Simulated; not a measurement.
**F2Ge2H4: molecular dynamics**

Aim: follow the molecule's vibrations and see whether its bonds hold. The start is relaxed first. Runs: 40 steps of 2.5 fs under a Nosé-Hoover thermostat at 50 K; 250 steps of 1 fs at constant energy, with velocities drawn for 200 K. SMILES of the start: [F][GeH]([F])[GeH3].

Method: RKS PBE/def2-SVP.

**1. The system as given**

Bond lengths: Ge1–H2 1.550 Å, Ge1–F3 1.680 Å, Ge1–Ge4 2.398 Å, Ge4–H5 1.550 Å, Ge4–H6 1.550 Å, Ge4–H7 1.550 Å, Ge1–F8 1.679 Å. Angles: H2–Ge1–F3 109.4°, H2–Ge1–Ge4 109.5°, H2–Ge1–F8 109.5°, F3–Ge1–Ge4 109.5°, F3–Ge1–F8 109.5°, Ge4–Ge1–F8 109.5°, Ge1–Ge4–H5 109.5°, Ge1–Ge4–H6 109.5°, Ge1–Ge4–H7 109.5°, H5–Ge4–H6 109.4°, H5–Ge4–H7 109.4°, H6–Ge4–H7 109.4°.

Coordinates:

```xyz
8

Ge    0.0000    0.0000    0.0000
H     0.0000    0.0000    1.5500
F     1.5842    0.0000   -0.5594
Ge   -1.1304    1.9584   -0.7992
H    -2.6003    1.6043   -1.1405
H    -1.1048    3.0541    0.2968
H    -0.4177    2.4843   -2.0712
F    -0.7913   -1.3709   -0.5594
```

**2. Relaxing the start**

The input, input.yaml:

```yaml
crystal:
  periodic: [false, false, false]
  atoms:
    - { symbol: Ge, position_ang: [0.0, 0.0, 0.0] }
    - { symbol: H, position_ang: [0.0, 0.0, 1.55] }
    - { symbol: F, position_ang: [1.5842, 0.0, -0.5594] }
    - { symbol: Ge, position_ang: [-1.1304, 1.9584, -0.7992] }
    - { symbol: H, position_ang: [-2.6003, 1.6043, -1.1405] }
    - { symbol: H, position_ang: [-1.1048, 3.0541, 0.2968] }
    - { symbol: H, position_ang: [-0.4177, 2.4843, -2.0712] }
    - { symbol: F, position_ang: [-0.7913, -1.3709, -0.5594] }
basis:
  gaussian: { orbitals: def2-SVP }
hamiltonian:
  xc: pbe
relax:
  f_tol: 0.02
  max_steps: 40
```

The run is started by

```bash
$ dft run input.yaml --threads 4 --pin off --max-ram 5120MiB --backend cpu --events-out ev --progress --plain --runs-dir out
```

The log of the run (excerpt; [...] marks lines left out):

```text
Warning: RAYON_NUM_THREADS=4 ignored (pool sized by the plan → 4); use --threads N
[...]
Functional definition: PBE
[...]
1230 factors; their error is unknown
[...]
mean field -118496.01277366 eV, -4354.6481499499 hartree, gradient 6.2e-5 eV, S^2 0.000000; 0 other end points of the search recorded, 0 dependent functions left out
[...]
reference -118496.01281006 eV, -4354.6481512875 hartree; 43, 43 occupied and 69, 69 virtual orbitals, 1230 factors
relax step   1: F+E_penalty+E_count = -118496.01277366 eV  Δ(F+E_penalty+E_count) = +0.000e0 eV  max|allowed force component| = 2.410e0 eV/Å  Δτ_max = 0.0000 Å  (25 SCF iters, accepted)
[...]
relax step   4: F+E_penalty+E_count = -118496.27622060 eV  Δ(F+E_penalty+E_count) = -4.895e-3 eV  max|allowed force component| = 4.755e-2 eV/Å  Δτ_max = 0.0335 Å  (26 SCF iters, accepted)
[...]
relax step   7: F+E_penalty+E_count = -118496.28411410 eV  Δ(F+E_penalty+E_count) = -1.491e-3 eV  max|allowed force component| = 1.840e-1 eV/Å  Δτ_max = 0.0977 Å  (28 SCF iters, accepted)
[...]
relax step  10: F+E_penalty+E_count = -118496.29289655 eV  Δ(F+E_penalty+E_count) = -1.988e-3 eV  max|allowed force component| = 7.401e-2 eV/Å  Δτ_max = 0.0627 Å  (25 SCF iters, accepted)
[...]
relax step  13: F+E_penalty+E_count = -118496.29468680 eV  Δ(F+E_penalty+E_count) = -1.574e-4 eV  max|allowed force component| = 4.042e-2 eV/Å  Δτ_max = 0.0165 Å  (25 SCF iters, accepted)
[...]
relax step  14: F+E_penalty+E_count = -118496.29477829 eV  Δ(F+E_penalty+E_count) = -9.149e-5 eV  max|allowed force component| = 1.318e-2 eV/Å  Δτ_max = 0.0038 Å  (20 SCF iters, accepted)
1230 factors; their error is unknown
[...]
mean field -118496.29477829 eV, -4354.6585134288 hartree, gradient 6.8e-5 eV, S^2 0.000000; 1 other end points of the search recorded, 0 dependent functions left out
[...]
reference -118496.29481451 eV, -4354.6585147598 hartree; 43, 43 occupied and 69, 69 virtual orbitals, 1230 factors
Total energy: -118496.29481451 eV, -4354.6585147598 hartree
Atom 0 at    -0.051264     0.035801     0.083149 Å, force     0.009478    -0.004793    -0.013178 eV/Å
Atom 1 at    -0.247335    -0.416884     1.556639 Å, force    -0.001126     0.000021     0.001597 eV/Å
Atom 2 at     1.680399     0.234126    -0.150307 Å, force    -0.012638    -0.001593     0.001901 eV/Å
Atom 3 at    -1.171159     2.003897    -0.823209 Å, force    -0.000484    -0.004304     0.002729 eV/Å
Atom 4 at    -2.703216     1.804625    -0.721239 Å, force     0.003579     0.001320    -0.001672 eV/Å
Atom 5 at    -0.748743     3.248285    -0.004572 Å, force     0.000033    -0.001685    -0.002675 eV/Å
Atom 6 at    -0.748414     2.165296    -2.301407 Å, force    -0.001986     0.000743     0.003816 eV/Å
Atom 7 at    -0.470569    -1.344948    -0.921953 Å, force     0.003145     0.010292     0.007483 eV/Å
Dipole moment:    -0.365464     0.399450     0.201575 e Å
```

Run time: 13 s. Hardware: 4 threads of Arm Neoverse V2, shared host; peak memory 0.17 GiB.

Step by step:

```csv
step,energy from step 1 (eV),largest force component (eV/Å)
1,0.0000,2.4097
2,-0.2027,1.0854
3,-0.2586,0.2855
4,-0.2634,0.0475
5,-0.2698,0.0606
6x,-0.2665,0.3065
7,-0.2713,0.1840
8,-0.2765,0.1260
9,-0.2781,0.0893
10,-0.2801,0.0740
11,-0.2812,0.0556
12,-0.2818,0.0472
13,-0.2819,0.0404
14,-0.2820,0.0132
```

Step 1 is the start. 1 step was tried and not accepted (6; marked x where the table lists them).

After: Bond lengths: Ge1–H2 1.554 Å, Ge1–F3 1.759 Å, Ge1–Ge4 2.439 Å, Ge4–H5 1.548 Å, Ge4–H6 1.548 Å, Ge4–H7 1.546 Å, Ge1–F8 1.759 Å. Angles: H2–Ge1–F3 106.4°, H2–Ge1–Ge4 122.0°, H2–Ge1–F8 106.4°, F3–Ge1–Ge4 108.2°, F3–Ge1–F8 104.3°, Ge4–Ge1–F8 108.2°, Ge1–Ge4–H5 109.0°, Ge1–Ge4–H6 109.1°, Ge1–Ge4–H7 108.3°, H5–Ge4–H6 109.8°, H5–Ge4–H7 110.3°, H6–Ge4–H7 110.3°.

**3. Run 1**

40 steps of 2.5 fs under a Nosé-Hoover thermostat at 50 K, from the relaxed start.

The input, input.yaml:

```yaml
crystal:
  periodic: [false, false, false]
  atoms:
    - { symbol: Ge, position_ang: [-0.051264, 0.035801, 0.083149] }
    - { symbol: H, position_ang: [-0.247335, -0.416884, 1.556639] }
    - { symbol: F, position_ang: [1.680399, 0.234126, -0.150307] }
    - { symbol: Ge, position_ang: [-1.171159, 2.003897, -0.823209] }
    - { symbol: H, position_ang: [-2.703216, 1.804625, -0.721239] }
    - { symbol: H, position_ang: [-0.748743, 3.248285, -0.004572] }
    - { symbol: H, position_ang: [-0.748414, 2.165296, -2.301407] }
    - { symbol: F, position_ang: [-0.470569, -1.344948, -0.921953] }
basis:
  gaussian: { orbitals: def2-SVP }
hamiltonian:
  xc: pbe
md:
  timestep: 2.5
  n_steps: 40
  ensemble: nvt_nose_hoover
  temperature: 50.0
  initial_velocities: maxwell_boltzmann
  seed: 135128
  nose_hoover: { tau: 20.0, chain_length: 3 }
```

The run is started by

```bash
$ dft run input.yaml --threads 4 --pin off --max-ram 5120MiB --backend cpu --events-out ev --progress --plain --runs-dir out
```

The log of the run (excerpt; [...] marks lines left out):

```text
Warning: RAYON_NUM_THREADS=4 ignored (pool sized by the plan → 4); use --threads N
[...]
[... 1 set-up line as earlier in the session ...]
[...]
1230 factors; their error is unknown
[...]
mean field -118496.29478247 eV, -4354.6585135825 hartree, gradient 2.3e-5 eV, S^2 0.000000; 0 other end points of the search recorded, 0 dependent functions left out
[...]
reference -118496.29481857 eV, -4354.6585149091 hartree; 43, 43 occupied and 69, 69 virtual orbitals, 1230 factors
md step     0: t =     0.00 fs  T =    50.0 K  F+E_penalty+E_count = -118496.29478247 eV  E_kin = 0.038778 eV  conserved = -118496.25600447 eV  (26 SCF iters)
[...]
md step    10: t =    25.00 fs  T =    49.6 K  F+E_penalty+E_count = -118496.27631742 eV  E_kin = 0.038503 eV  conserved = -118496.25500351 eV  (25 SCF iters)
[...]
md step    40: t =   100.00 fs  T =    55.6 K  F+E_penalty+E_count = -118496.26302330 eV  E_kin = 0.043120 eV  conserved = -118496.25546484 eV  (26 SCF iters)
Total energy: -118496.26305933 eV, -4354.6573477786 hartree
Atom 0 at    -0.055234     0.044647     0.080427 Å, force     0.146661    -0.369022     0.113799 eV/Å
Atom 1 at    -0.234077    -0.383633     1.574008 Å, force     0.057324     0.093279    -0.131481 eV/Å
Atom 2 at     1.672774     0.209418    -0.224397 Å, force    -0.137473     0.075256     0.100472 eV/Å
Atom 3 at    -1.168372     2.011192    -0.817829 Å, force    -0.083512     0.248477    -0.074729 eV/Å
Atom 4 at    -2.499534     1.655532    -1.514821 Å, force    -0.034038    -0.121050    -0.000370 eV/Å
Atom 5 at    -1.483143     3.030657     0.313235 Å, force     0.100300    -0.085144    -0.016843 eV/Å
Atom 6 at    -0.209811     2.642319    -1.853577 Å, force     0.023164     0.028092     0.006997 eV/Å
Atom 7 at    -0.459543    -1.389562    -0.857462 Å, force    -0.072427     0.130112     0.002155 eV/Å
Dipole moment:    -0.372117     0.425054     0.205960 e Å
```

It took 33 s on 4 threads of Arm Neoverse V2, shared host; peak memory 0.17 GiB.

**4. The trajectory**

One step in 3; energies are changes from step 0:

```csv
time (fs),T (K),potential energy change (meV/atom),conserved energy change (meV/atom)
0.0,50,0.0,0.00
7.5,29,2.1,0.07
15.0,31,2.3,0.06
22.5,53,1.3,0.05
30.0,42,3.9,0.12
37.5,53,3.8,0.13
45.0,60,3.8,0.13
52.5,54,4.6,0.20
60.0,56,4.4,0.17
67.5,43,5.7,0.27
75.0,63,3.7,0.20
82.5,44,5.2,0.25
90.0,25,6.9,0.31
97.5,49,4.6,0.23
100.0,56,4.0,0.07
```

time (fs), T (K) and a bar:
```
      0.0         50 ###################
      5.0         34 #########
      7.5         29 ######
     12.5         20 
     17.5         39 ############
     22.5         53 #####################
     25.0         50 ##################
     30.0         42 ##############
     35.0         40 ############
     40.0         60 #########################
     42.5         56 ######################
     47.5         57 #######################
     52.5         54 #####################
     57.5         53 #####################
     60.0         56 ######################
     65.0         42 ##############
     70.0         52 ####################
     75.0         63 ##########################
     77.5         68 ##############################
     82.5         44 ###############
     87.5         25 ###
     92.5         39 ############
     95.0         44 ###############
    100.0         56 ######################
```

**5. Frames from the trajectory**

Extended XYZ, with forces in eV/Å:

```xyz
8
time_fs=12.5 T=20 dE=0.0267
Ge   -0.045    0.030    0.077   -0.220    0.399   -0.183
H    -0.290   -0.388    1.530    0.034   -0.128    0.359
F     1.680    0.244   -0.147    0.100   -0.045   -0.005
Ge   -1.173    2.006   -0.821    0.224    0.245   -0.176
H    -2.703    1.802   -0.864   -0.051   -0.015    0.102
H    -0.783    3.287   -0.025   -0.110   -0.183    0.098
H    -0.668    2.259   -2.261    0.006   -0.121   -0.056
F    -0.484   -1.349   -0.905    0.016   -0.152   -0.140
8
time_fs=25.0 T=50 dE=0.0185
Ge   -0.044    0.030    0.073   -0.159    0.178   -0.058
H    -0.223   -0.400    1.540   -0.035   -0.086    0.244
F     1.686    0.252   -0.143    0.012   -0.053   -0.093
Ge   -1.173    2.010   -0.822    0.056   -0.078    0.174
H    -2.698    1.773   -0.895   -0.032   -0.062   -0.027
H    -0.919    3.205    0.144    0.071   -0.073   -0.184
H    -0.588    2.214   -2.236   -0.007    0.152   -0.008
F    -0.498   -1.365   -0.897    0.096    0.021   -0.048
8
time_fs=37.5 T=53 dE=0.0305
Ge   -0.046    0.032    0.072    0.190   -0.287    0.214
H    -0.150   -0.436    1.568   -0.124    0.117   -0.225
F     1.694    0.257   -0.147   -0.218   -0.065   -0.131
Ge   -1.172    2.013   -0.824    0.019   -0.297    0.133
H    -2.674    1.664   -0.960    0.016    0.069   -0.063
H    -0.983    3.126    0.231    0.017    0.115   -0.075
H    -0.516    2.338   -2.186   -0.060    0.071    0.048
F    -0.507   -1.382   -0.889    0.160    0.276    0.099
8
time_fs=50.0 T=48 dE=0.0427
Ge   -0.046    0.031    0.071    0.016   -0.094    0.379
H    -0.244   -0.409    1.582    0.065    0.169   -0.439
F     1.688    0.257   -0.161   -0.150   -0.115   -0.011
Ge   -1.170    2.011   -0.822    0.020    0.030   -0.192
H    -2.644    1.626   -1.114    0.041    0.092    0.065
H    -1.046    3.147    0.212   -0.128    0.036    0.226
H    -0.497    2.575   -2.100    0.015   -0.237   -0.027
F    -0.505   -1.383   -0.875    0.122    0.119   -0.002
8
time_fs=62.5 T=54 dE=0.0359
Ge   -0.044    0.030    0.070   -0.460    0.428    0.262
H    -0.323   -0.325    1.566    0.177   -0.042   -0.106
F     1.672    0.249   -0.177    0.234   -0.096    0.033
Ge   -1.167    2.011   -0.820   -0.243    0.008   -0.132
H    -2.633    1.679   -1.215    0.083   -0.098    0.009
H    -1.257    3.075    0.299    0.129    0.065    0.045
H    -0.435    2.568   -2.066    0.052   -0.015    0.069
F    -0.494   -1.376   -0.860    0.027   -0.252   -0.179
8
time_fs=75.0 T=63 dE=0.0294
Ge   -0.051    0.038    0.072   -0.056    0.175   -0.205
H    -0.210   -0.328    1.550   -0.057   -0.151    0.369
F     1.672    0.234   -0.191    0.156   -0.002   -0.044
Ge   -1.167    2.012   -0.819   -0.087   -0.135    0.109
H    -2.580    1.618   -1.315    0.011    0.013   -0.035
H    -1.319    3.006    0.365    0.082    0.051   -0.150
H    -0.297    2.542   -1.979   -0.034    0.125    0.019
F    -0.481   -1.385   -0.859   -0.015   -0.079   -0.064
8
time_fs=87.5 T=25 dE=0.0548
Ge   -0.058    0.046    0.076    0.559   -0.441   -0.382
H    -0.126   -0.395    1.540   -0.181   -0.042    0.390
F     1.681    0.218   -0.207   -0.250    0.081   -0.032
Ge   -1.169    2.010   -0.818    0.223    0.222    0.130
H    -2.507    1.574   -1.443   -0.120    0.099    0.019
H    -1.298    3.056    0.331   -0.175   -0.167   -0.091
H    -0.216    2.636   -1.859   -0.026   -0.064   -0.130
F    -0.469   -1.398   -0.861   -0.031    0.314    0.097
8
time_fs=100.0 T=56 dE=0.0318
Ge   -0.055    0.045    0.080    0.147   -0.369    0.114
H    -0.234   -0.384    1.574    0.057    0.093   -0.132
F     1.673    0.209   -0.224   -0.138    0.075    0.101
Ge   -1.168    2.011   -0.818   -0.084    0.248   -0.075
H    -2.499    1.655   -1.515   -0.034   -0.121    0.000
H    -1.483    3.031    0.313    0.100   -0.085   -0.017
H    -0.210    2.642   -1.854    0.023    0.028    0.007
F    -0.460   -1.390   -0.858   -0.072    0.130    0.002
```

On run 1: Against a set 50 K the second half averages 49 K with a spread of 11 K. The conserved energy strays from its start by at most 0.35 meV/atom, 7.8 % of the mean kinetic energy, which is poor: the step of 2.5 fs is too long for the fastest motion. The bonding pattern survives the run.

(Part 1 of 2 ends here.)
